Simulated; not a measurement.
# Na3Li: a trial structure relaxed

Where does Na3Li go from the start given, Cu3Pd type (P4/mmm, No. 123)?

Program: an electronic-structure code. Level of theory: DFT PBE, scalar-relativistic, plane waves, PAW. These are calculated values, not measurements.

**1. The structure to begin with**

The structure is tetragonal, space group P4/mmm (No. 123). Conventional cell: a = 4.155 Å, b = 4.155 Å, c = 4.112 Å, α = 90.00°, β = 90.00°, γ = 90.00°. Na (site symmetry mmm) has 8 Na at 2.92 to 2.94 Å and 4 Li at 2.92 Å as nearest neighbours. Na (site symmetry 4/mmm) has 8 Na at 2.92 Å and 4 Li at 2.94 Å as nearest neighbours. Li (site symmetry 4/mmm) has 12 Na at 2.92 to 2.94 Å as nearest neighbours.

Structure file:

```cif
data_structure
_symmetry_space_group_name_H-M 'P 1'
_symmetry_Int_Tables_number 1
_cell_length_a 4.1550
_cell_length_b 4.1550
_cell_length_c 4.1123
_cell_angle_alpha 90.000
_cell_angle_beta 90.000
_cell_angle_gamma 90.000
_cell_volume 70.99
loop_
_atom_site_label
_atom_site_type_symbol
_atom_site_fract_x
_atom_site_fract_y
_atom_site_fract_z
_atom_site_occupancy
Na1 Na 0.00000 0.50000 0.50000 1
Na2 Na 0.50000 0.00000 0.50000 1
Na3 Na 0.50000 0.50000 0.00000 1
Li1 Li 0.00000 0.00000 0.00000 1
```

**2. Probe: one point at the start**

Input file input.yaml:

```yaml
crystal:
  lattice:
    - [4.1549646412, 0.0, 0.0]
    - [0.0, 4.1549646412, 0.0]
    - [0.0, 0.0, 4.1122574039]
  atoms:
    - { symbol: Na, position: [0.0, 0.5, 0.5] }
    - { symbol: Na, position: [0.5, 0.0, 0.5] }
    - { symbol: Na, position: [0.5, 0.5, 0.0] }
    - { symbol: Li, position: [0.0, 0.0, 0.0] }
basis:
  ecutwfc: 420
kpoints:
  mp_grid: { grid: [4, 4, 4] }
hamiltonian:
  xc: pbe
scf:
  occupations: { method: gaussian, width: 0.1 }
  lower_state_search: "off"
output:
  forces: true
  stress: true
  eigenvalues: true
```

On the command line:

```console
$ dft run input.yaml --threads 1 --pin off --max-ram 2560MiB --backend cpu --events-out ev --progress --plain --runs-dir out
```

The program printed, cut to the lines that bear on the results:

```text
[...]
SCF converged after 6 iterations
Free energy (F): -4661.803436 eV
[...]
E sigma→0 (E₀):  -4661.796014 eV
Entropy (-TS):   -0.014845 eV (-3.711 meV/atom)
Fermi energy:    5.272583 eV
[...]
--- Forces (eV/Å), atoms counted from 1 ---
  atom   1  Na     0.00000000     0.00000000     0.00000000
  atom   2  Na     0.00000000    -0.00000000    -0.00000000
  atom   3  Na     0.00000000    -0.00000000    -0.00000000
  atom   4  Li     0.00000000     0.00000000     0.00000000
[...]
--- Stress (GPa, compression-positive) ---
       16.638783      -0.000000      -0.000000
       -0.000000      16.638783      -0.000000
       -0.000000       0.000000      16.293921
  P = ⅓ Tr σ = 16.5238 GPa (165.238 kbar)
--- Band table (eV; the first three rows and the last of 18) ---
  k-point 0: bands = ["-47.6308", "-47.5845", "-47.5820", "-41.5145", "-19.6857", "-19.6840", "-19.6840", "-19.4969", "-19.4969", "-19.4950", "-19.4414", "-19.4410", "-19.4410", "0.4471", "7.5981", "7.5981", "7.7653", "8.4243", "9.1268"]
[...]
```

Run time: 1.5 s. Hardware: 1 thread of Arm Neoverse V1, shared host; peak memory 0.29 GiB.

Read-out: pressure 16.5 GPa, largest force 0.00 eV/Å, gap on this mesh none (metal). With stress or forces this large, a rough relaxation on a coarse mesh goes ahead of the careful one.

**3. Rough relaxation on the coarse mesh**

input.yaml, as its differences from that of step 2:

```diff
@@ -23 +23,6 @@
   eigenvalues: true
+relax:
+  adjacent_minimum: "off"
+  f_tol: 0.04
+  max_steps: 70
+  cell: { stress_tol: 0.4 }
```

On the command line:

```console
$ dft run input.yaml --threads 1 --pin off --max-ram 2560MiB --backend cpu --events-out ev --progress --plain --runs-dir out
```

The program printed:

```text
Warning: RAYON_NUM_THREADS=1 ignored (pool sized by the plan → 1); use --threads N
Engine: dft, aarch64-unknown-linux-gnu
Pseudopotentials: kind: paw
Pseudopotential: Na, paw, valence charge 9, recommended cutoff 420 eV (normal), Na.paw
Pseudopotential: Li, paw, valence charge 3, recommended cutoff 420 eV (normal), Li.paw
Functional definition: PBE
  parameter kappa = 0.804
  parameter beta = 0.06672455060314922
  exchange = pbe_x(kappa = kappa, mu = beta*pi^2/3)
  correlation = pbe_c(beta = beta)
Crystal: 4 atoms, lattice volume = 70.993 Å³
Basis set: ecut = 420 eV, 1357 PW (Γ), exchange–correlation on 60×60×60 points (8 copies of the dense FFT grid, shifted against one another)
Bands: 19, of which v1, the nominal top of the filled ones, is band 15 counted from 1 (14 counted from 0)
Symmetry: 16 space group operations
Space group: P4/mmm (ITA 123), of the structure as read, at distance tolerance 4.1e-5 Å
k-points: 18 of 64
Non-local potential: Na, projectors of the file, l = 0: 3, l = 1: 2, l = 2: 1
Non-local potential: Li, projectors of the file, l = 0: 3, l = 1: 2, l = 2: 1
PAW form: soft (Blöchl's): semilocal exchange-correlation on the pseudo side does not see the compensation charge
PAW one-centre angular grid: Na, 110 points (default); XC on 64 Gauss nodes
PAW one-centre angular grid: Li, 110 points (default); XC on 64 Gauss nodes
Initial density: superposition of atomic densities (neutral atoms: chi_scale 0, normalization atom), corrected by the library's trained network
Initial wavefunctions: pseudopotential atomic-orbital guess
Functional: x = pbe(κ = 0.804, μ = 0.2195149727645171), c = pbe(β = 0.06672455060314922)
SCF iter   1: F=—  HF=-4661.804985 eV  |F-HF|=—  |Δ(HF+E_count)|=         —  Δρ=1.23e-3  dr2=1.30e-3  ethr=1.77e-3  ⟨swp⟩=4.9  Hψ=1427  notcnv=0
preconditioner: auto → Resta (q_TF=auto, 2.363 Å⁻¹)  ε∞=4.7  [insulator: Δε(μ)=0.261 eV  Ē_g=4.565 eV  σ=0.100 eV  W_gap=0.52  n_scr=18 (ndim 8)  ℏωp=8.8 eV  f_vac=0.000  D(μ)=2.96/eV (n_scr^D=26)  ε∞_Penn≈4.7]
SCF iter   2: F=—  HF=-4661.803714 eV  |F-HF|=—  |Δ(HF+E_count)|=   1.27e-3  Δρ=6.89e-4  dr2=5.04e-4  ethr=4.34e-6  ⟨swp⟩=2.0  Hψ=721  notcnv=0
SCF iter   3: F=—  HF=-4661.803592 eV  |F-HF|=—  |Δ(HF+E_count)|=   1.22e-4  Δρ=3.81e-4  dr2=8.10e-5  ethr=1.68e-6  ⟨swp⟩=2.7  Hψ=608  notcnv=0
SCF iter   4: F=—  HF=-4661.803442 eV  |F-HF|=—  |Δ(HF+E_count)|=   1.50e-4  Δρ=1.09e-4  dr2=5.64e-6  ethr=2.70e-7  ⟨swp⟩=2.1  Hψ=523  notcnv=0
SCF iter   5: F=—  HF=-4661.803436 eV  |F-HF|=—  |Δ(HF+E_count)|=   5.41e-6  Δρ=4.11e-5  dr2=4.61e-7  ethr=1.88e-8  ⟨swp⟩=2.0  Hψ=608  notcnv=0
SCF iter   6: F=-4661.803436 eV  HF=-4661.803436 eV  |F-HF|=2.74e-8  |Δ(HF+E_count)|=   3.61e-7  Δρ=8.31e-6  dr2=2.10e-8  ethr=3.33e-10  ⟨swp⟩=4.6  Hψ=1296  notcnv=0
SCF 1 converged in 6 iterations: F = -4661.803436 eV  dr2 = 2.10e-8
relax step   1: F+E_penalty+E_count = -4661.80343611 eV  Δ(F+E_penalty+E_count) = +0.000e0 eV  max|allowed force component| = 1.764e-28 eV/Å  Δτ_max = 0.0000 Å  P = +16.524 GPa  Ω = 70.993 Å³  (6 SCF iters, dr2 threshold 1.00e-7 eV, accepted)
Crystal: 4 atoms, lattice volume = 81.785 Å³
Basis set: ecut = 420 eV, 1583 PW (Γ), exchange–correlation on 60×60×60 points (8 copies of the dense FFT grid, shifted against one another)
Initial density: handed on by an earlier stage of this run
Initial wavefunctions: those handed on with the density
iter 1 solved again at ethr=1.34e-4 eV; its pass at ethr=3.10e-3 eV (dr2=4.03e-2 eV) is discarded
SCF iter   1: F=—  HF=-4662.685854 eV  |F-HF|=—  |Δ(HF+E_count)|=         —  Δρ=3.81e-3  dr2=4.04e-2  ethr=1.34e-4  ⟨swp⟩=1.1  Hψ=1837  notcnv=0
preconditioner: auto → Kerker (q_TF=auto, 2.308 Å⁻¹)  [metal: Δε(μ)=0.042 eV  Ē_g=4.270 eV  σ=0.100 eV  W_gap=0.23  n_scr=18 (ndim 8)  ℏωp=8.2 eV  f_vac=0.000  D(μ)=2.21/eV (n_scr^D=18)]
SCF iter   2: F=—  HF=-4662.678100 eV  |F-HF|=—  |Δ(HF+E_count)|=   7.75e-3  Δρ=2.71e-3  dr2=2.11e-2  ethr=1.34e-4  ⟨swp⟩=1.0  Hψ=342  notcnv=0
SCF iter   3: F=—  HF=-4662.671532 eV  |F-HF|=—  |Δ(HF+E_count)|=   6.57e-3  Δρ=5.75e-4  dr2=7.67e-4  ethr=7.04e-5  ⟨swp⟩=1.9  Hψ=377  notcnv=0
SCF iter   4: F=—  HF=-4662.671288 eV  |F-HF|=—  |Δ(HF+E_count)|=   2.43e-4  Δρ=2.68e-4  dr2=1.10e-4  ethr=2.56e-6  ⟨swp⟩=2.9  Hψ=541  notcnv=0
SCF iter   5: F=—  HF=-4662.671202 eV  |F-HF|=—  |Δ(HF+E_count)|=   8.59e-5  Δρ=8.87e-5  dr2=1.94e-5  ethr=3.66e-7  ⟨swp⟩=1.8  Hψ=440  notcnv=0
SCF iter   6: F=-4662.671195 eV  HF=-4662.671195 eV  |F-HF|=1.99e-8  |Δ(HF+E_count)|=   7.26e-6  Δρ=1.27e-5  dr2=1.66e-7  ethr=1.33e-9  ⟨swp⟩=4.1  Hψ=1582  notcnv=0
SCF 2 converged in 6 iterations: F = -4662.671195 eV  dr2 = 1.66e-7
relax step   2: F+E_penalty+E_count = -4662.67119493 eV  Δ(F+E_penalty+E_count) = -8.678e-1 eV  max|allowed force component| = 8.677e-30 eV/Å  Δτ_max = 0.0000 Å  P = +9.823 GPa  Ω = 81.785 Å³  energy of the carried Pulay correction = -4.199e-4 eV  (6 SCF iters, dr2 threshold 4.00e-7 eV, accepted)
Crystal: 4 atoms, lattice volume = 93.599 Å³
Basis set: ecut = 420 eV, 1839 PW (Γ), exchange–correlation on 60×60×60 points (8 copies of the dense FFT grid, shifted against one another)
iter 1 solved again at ethr=6.67e-5 eV; its pass at ethr=3.10e-3 eV (dr2=2.00e-2 eV) is discarded
SCF iter   1: F=—  HF=-4663.223628 eV  |F-HF|=—  |Δ(HF+E_count)|=         —  Δρ=2.47e-3  dr2=2.02e-2  ethr=6.67e-5  ⟨swp⟩=2.0  Hψ=1914  notcnv=0
preconditioner: auto → Kerker (q_TF=auto, 2.257 Å⁻¹)  [metal: Δε(μ)=0.043 eV  Ē_g=3.968 eV  σ=0.100 eV  W_gap=0.24  n_scr=18 (ndim 8)  ℏωp=7.7 eV  f_vac=0.000  D(μ)=2.19/eV (n_scr^D=18)]
SCF iter   2: F=—  HF=-4663.219637 eV  |F-HF|=—  |Δ(HF+E_count)|=   3.99e-3  Δρ=1.80e-3  dr2=1.09e-2  ethr=6.67e-5  ⟨swp⟩=1.0  Hψ=342  notcnv=0
SCF iter   3: F=—  HF=-4663.216025 eV  |F-HF|=—  |Δ(HF+E_count)|=   3.61e-3  Δρ=4.94e-4  dr2=8.15e-4  ethr=3.65e-5  ⟨swp⟩=1.9  Hψ=377  notcnv=0
SCF iter   4: F=—  HF=-4663.215755 eV  |F-HF|=—  |Δ(HF+E_count)|=   2.69e-4  Δρ=1.52e-4  dr2=3.89e-5  ethr=2.72e-6  ⟨swp⟩=2.1  Hψ=405  notcnv=0
SCF iter   5: F=—  HF=-4663.216059 eV  |F-HF|=—  |Δ(HF+E_count)|=   3.03e-4  Δρ=4.76e-5  dr2=5.82e-6  ethr=1.30e-7  ⟨swp⟩=2.0  Hψ=443  notcnv=0
SCF iter   6: F=-4663.216056 eV  HF=-4663.216056 eV  |F-HF|=9.41e-8  |Δ(HF+E_count)|=   2.26e-6  Δρ=1.08e-5  dr2=2.84e-7  ethr=1.33e-9  ⟨swp⟩=4.2  Hψ=1580  notcnv=0
SCF 3 converged in 6 iterations: F = -4663.216056 eV  dr2 = 2.84e-7
relax step   3: F+E_penalty+E_count = -4663.21605623 eV  Δ(F+E_penalty+E_count) = -5.449e-1 eV  max|allowed force component| = 1.740e-29 eV/Å  Δτ_max = 0.0000 Å  P = +5.291 GPa  Ω = 93.599 Å³  energy of the carried Pulay correction = -8.170e-4 eV  (6 SCF iters, dr2 threshold 4.00e-7 eV, accepted)
[... 11 lines left out ...]
relax step   4: F+E_penalty+E_count = -4663.49538981 eV  Δ(F+E_penalty+E_count) = -2.793e-1 eV  max|allowed force component| = 1.104e-29 eV/Å  Δτ_max = 0.0000 Å  P = +1.857 GPa  Ω = 106.402 Å³  energy of the carried Pulay correction = -1.189e-3 eV  (6 SCF iters, dr2 threshold 4.00e-7 eV, accepted)
[... 11 lines left out ...]
relax step   5: F+E_penalty+E_count = -4663.54112991 eV  Δ(F+E_penalty+E_count) = -4.574e-2 eV  max|allowed force component| = 7.598e-29 eV/Å  Δτ_max = 0.0000 Å  P = -0.107 GPa  Ω = 114.882 Å³  energy of the carried Pulay correction = -1.408e-3 eV  (6 SCF iters, dr2 threshold 4.00e-7 eV, accepted)
[... 12 lines left out ...]
relax step   6: F+E_penalty+E_count = -4663.65618659 eV  Δ(F+E_penalty+E_count) = -1.151e-1 eV  max|allowed force component| = 5.108e-29 eV/Å  Δτ_max = 0.0000 Å  P = +1.525 GPa  Ω = 114.882 Å³  stress off target by 1.58e0 GPa  SCF on the basis re-selected at this cell (its energy is not comparable with the rows above)  (7 SCF iters)
[... 11 lines left out ...]
relax step   7: F+E_penalty+E_count = -4663.70724424 eV  Δ(F+E_penalty+E_count) = -5.106e-2 eV  max|allowed force component| = 2.070e-29 eV/Å  Δτ_max = 0.0000 Å  P = +0.760 GPa  Ω = 122.119 Å³  energy of the carried Pulay correction = -1.514e-4 eV  (5 SCF iters, dr2 threshold 4.00e-7 eV, accepted)
[... 10 lines left out ...]
relax step   8: F+E_penalty+E_count = -4663.72865522 eV  Δ(F+E_penalty+E_count) = -2.141e-2 eV  max|allowed force component| = 1.729e-29 eV/Å  Δτ_max = 0.0000 Å  P = +0.090 GPa  Ω = 130.326 Å³  energy of the carried Pulay correction = -3.574e-4 eV  (5 SCF iters, dr2 threshold 4.00e-7 eV, accepted)
iter 1 solved again at ethr=1.32e-7 eV; its pass at ethr=3.10e-3 eV (dr2=3.97e-5 eV) is discarded
SCF iter   1: F=—  HF=-4663.724833 eV  |F-HF|=—  |Δ(HF+E_count)|=         —  Δρ=5.52e-4  dr2=1.15e-5  ethr=1.32e-7  ⟨swp⟩=3.0  Hψ=2247  notcnv=0
preconditioner: auto → Kerker (q_TF=auto, 2.136 Å⁻¹)  [metal: Δε(μ)=0.059 eV  Ē_g=3.280 eV  σ=0.100 eV  W_gap=0.32  n_scr=18 (ndim 8)  ℏωp=6.5 eV  f_vac=0.000  D(μ)=2.71/eV (n_scr^D=18)]
SCF iter   2: F=—  HF=-4663.728035 eV  |F-HF|=—  |Δ(HF+E_count)|=   3.20e-3  Δρ=2.79e-4  dr2=2.65e-6  ethr=3.85e-8  ⟨swp⟩=2.0  Hψ=564  notcnv=0
SCF iter   3: F=—  HF=-4663.728938 eV  |F-HF|=—  |Δ(HF+E_count)|=   9.03e-4  Δρ=2.42e-5  dr2=2.35e-7  ethr=8.84e-9  ⟨swp⟩=2.0  Hψ=618  notcnv=0
SCF iter   4: F=—  HF=-4663.728944 eV  |F-HF|=—  |Δ(HF+E_count)|=   5.62e-6  Δρ=8.37e-6  dr2=1.33e-7  ethr=7.82e-10  ⟨swp⟩=2.9  Hψ=568  notcnv=0
SCF iter   5: F=—  HF=-4663.728944 eV  |F-HF|=—  |Δ(HF+E_count)|=   5.11e-7  Δρ=1.65e-6  dr2=3.06e-9  ethr=4.43e-10  ⟨swp⟩=1.9  Hψ=382  notcnv=0
SCF iter   6: F=-4663.728944 eV  HF=-4663.728944 eV  |F-HF|=1.21e-10  |Δ(HF+E_count)|=   6.89e-9  Δρ=3.12e-7  dr2=2.42e-10  ethr=8.53e-12  ⟨swp⟩=3.4  Hψ=979  notcnv=0
SCF 9 converged in 6 iterations: F = -4663.728944 eV  dr2 = 2.42e-10
relax step   9: F+E_penalty+E_count = -4663.72894422 eV  Δ(F+E_penalty+E_count) = -2.890e-4 eV  max|allowed force component| = 2.988e-29 eV/Å  Δτ_max = 0.0000 Å  P = +0.097 GPa  Ω = 130.326 Å³  stress off target by 1.45e-1 GPa  SCF on the basis re-selected at this cell (its energy is not comparable with the rows above)  (6 SCF iters)
basis re-selected at this cell: Δ(F+E_penalty+E_count) = -2.890e-4 eV, ΔP = +0.007 GPa vs the last step (what re-selecting the basis moved, of the pressure what is left beyond the Pulay correction that the steps carried, after the strain that the cell walked since its last selection, with what the two solves' SCF thresholds leave and, on support functions, any second-order correction that the steps lacked; it is no measure of the basis error at this ecutwfc). This SCF's stress stands 1.45e-1 GPa from its target on what of the cell is left free (relax.cell.stress_tol is 4.00e-1 GPa) and its largest allowed force component is 2.99e-29 eV/Å (relax.f_tol is 4.00e-2 eV/Å): within both
SCF converged after 6 iterations
Free energy (F): -4663.728944 eV
Harris-Foulkes:  -4663.728944 eV  (|F-HF|=1.21e-10)
Internal energy: -4663.715354 eV  (E = F + TS)
E sigma→0 (E₀):  -4663.722149 eV
Entropy (-TS):   -0.013591 eV (-3.398 meV/atom)
Fermi energy:    1.673482 eV
--- Per-component energies (eV) ---
  E_band       = -812.281792
  E_kinetic    = 381.416565
  E_local      = -4528.063142  (includes V_loc(G=0)·N_el)
  E_nonlocal   = 312.148888
  E_hartree    = 1657.566521
  E_xc         = -125.010963
  E_vxc        = -160.644817  (∫ρ·V_xc dr)
  E_paw        = -810.437328  (= ΣΔE_a)
  E_vpaw       = -132.272826  (= ΣTr[D̂ρ^β])
  E_aug_tail   = -0.000071  (compensation charges beyond the density's cutoff)
  E_ewald      = -1551.335825
  E_smearing   = -0.013591  (= −TS)
  E_closure    = -0.000000  (closes the sum)
  Σ components = -4663.728944   (vs F -4663.728944, Δ=0.00e0)
--- Forces (eV/Å), atoms counted from 1 ---
  atom   1  Na     0.00000000    -0.00000000     0.00000000
  atom   2  Na    -0.00000000     0.00000000     0.00000000
  atom   3  Na     0.00000000     0.00000000     0.00000000
  atom   4  Li     0.00000000     0.00000000     0.00000000
  max |Σ_I F_I| component: 3.19e-29 eV/Å
--- Stress (GPa, compression-positive) ---
        0.145445       0.000000      -0.000000
        0.000000       0.145445      -0.000000
       -0.000000      -0.000000      -0.000610
  P = ⅓ Tr σ = 0.0968 GPa (0.968 kbar)
--- Band table (eV; the first three rows and the last of 18) ---
  k-point 0: bands = ["-51.1590", "-51.1435", "-51.1417", "-45.8072", "-23.1009", "-23.0930", "-23.0930", "-23.0655", "-23.0655", "-23.0579", "-23.0542", "-23.0528", "-23.0528", "-1.7012", "3.2441", "3.2441", "3.5579", "4.1007", "4.3858"]
  k-point 1: bands = ["-51.1589", "-51.1436", "-51.1417", "-45.8072", "-23.0973", "-23.0889", "-23.0889", "-23.0689", "-23.0689", "-23.0586", "-23.0582", "-23.0534", "-23.0534", "-1.3283", "1.5654", "3.5710", "3.5710", "4.3367", "4.7109"]
  k-point 2: bands = ["-51.1588", "-51.1437", "-51.1417", "-45.8072", "-23.0926", "-23.0814", "-23.0814", "-23.0760", "-23.0760", "-23.0640", "-23.0585", "-23.0538", "-23.0538", "-0.2917", "-0.1534", "4.2698", "4.2698", "4.6202", "5.0660"]
  k-point 17: bands = ["-51.1588", "-51.1427", "-51.1427", "-45.8072", "-23.1148", "-23.0870", "-23.0870", "-23.0750", "-23.0676", "-23.0610", "-23.0506", "-23.0506", "-23.0463", "2.0274", "2.0461", "2.0461", "2.3467", "2.7498", "3.0022"]
--- Relaxed structure (7 steps of the walk, 7 accepted, 2 SCFs on fresh bases) ---
  F+E_penalty+E_count = -4663.72894422 eV   max|allowed force component| = 2.988e-29 eV/Å   (the final SCF, on the basis selected at the relaxed cell)
  cell:  # Å, volume = 130.3256 Å³
    - [5.120901587675393, 1.0810336647861177e-33, -1.6910023806710224e-34]
    - [3.0800400505079336e-34, 5.120901587675393, 1.502274436399703e-33]
    - [1.745347860797945e-33, 1.4868331519640028e-33, 4.9697750376934025]
  atoms:
    - { symbol: Na, position: [2.5506266056516057e-33, 0.5, 0.5] }
    - { symbol: Na, position: [0.5, 9.548320567366987e-37, 0.5] }
    - { symbol: Na, position: [0.5, 0.5, -1.7432466224740608e-36] }
    - { symbol: Li, position: [-1.483497811646621e-33, 3.5802665712600936e-36, 3.8455940096085114e-37] }
```

Run time: 19 s. Hardware: 1 thread of Arm Neoverse V1, shared host; peak memory 0.35 GiB.

The steps of the relaxation:

```csv
step,E - E(step 1) (eV/cell),largest force component (eV/Å),pressure (GPa),volume (Å³)
1,0.0000,0.0000,16.52,70.99
2,-0.8678,0.0000,9.82,81.79
3,-1.4126,0.0000,5.29,93.60
4,-1.6920,0.0000,1.86,106.40
5,-1.7377,0.0000,-0.11,114.88
6,-1.8528,0.0000,1.53,114.88
7,-1.9038,0.0000,0.76,122.12
8,-1.9252,0.0000,0.09,130.33
9,-1.9255,0.0000,0.10,130.33
```

Step 1 is the start. Steps 6, 9 each repeat the geometry before them on a plane-wave basis chosen anew, so the energy can jump there without any move.

|  | before | after | change |
| --- | --- | --- | --- |
| a (Å) | 4.155 | 5.121 | +23.2 % |
| b (Å) | 4.155 | 5.121 | +23.2 % |
| c (Å) | 4.112 | 4.970 | +20.9 % |
| volume (Å³/atom) | 17.75 | 32.58 | +83.6 % |
| shortest distance (Å) | 2.923 | 3.568 | +22.1 % |
| space group (0.01 Å) | P4/mmm | P4/mmm | same |

Forces and stress were held to the start's 16 operations: a distortion of lower symmetry was not tested.

[end of part 1 of 2]
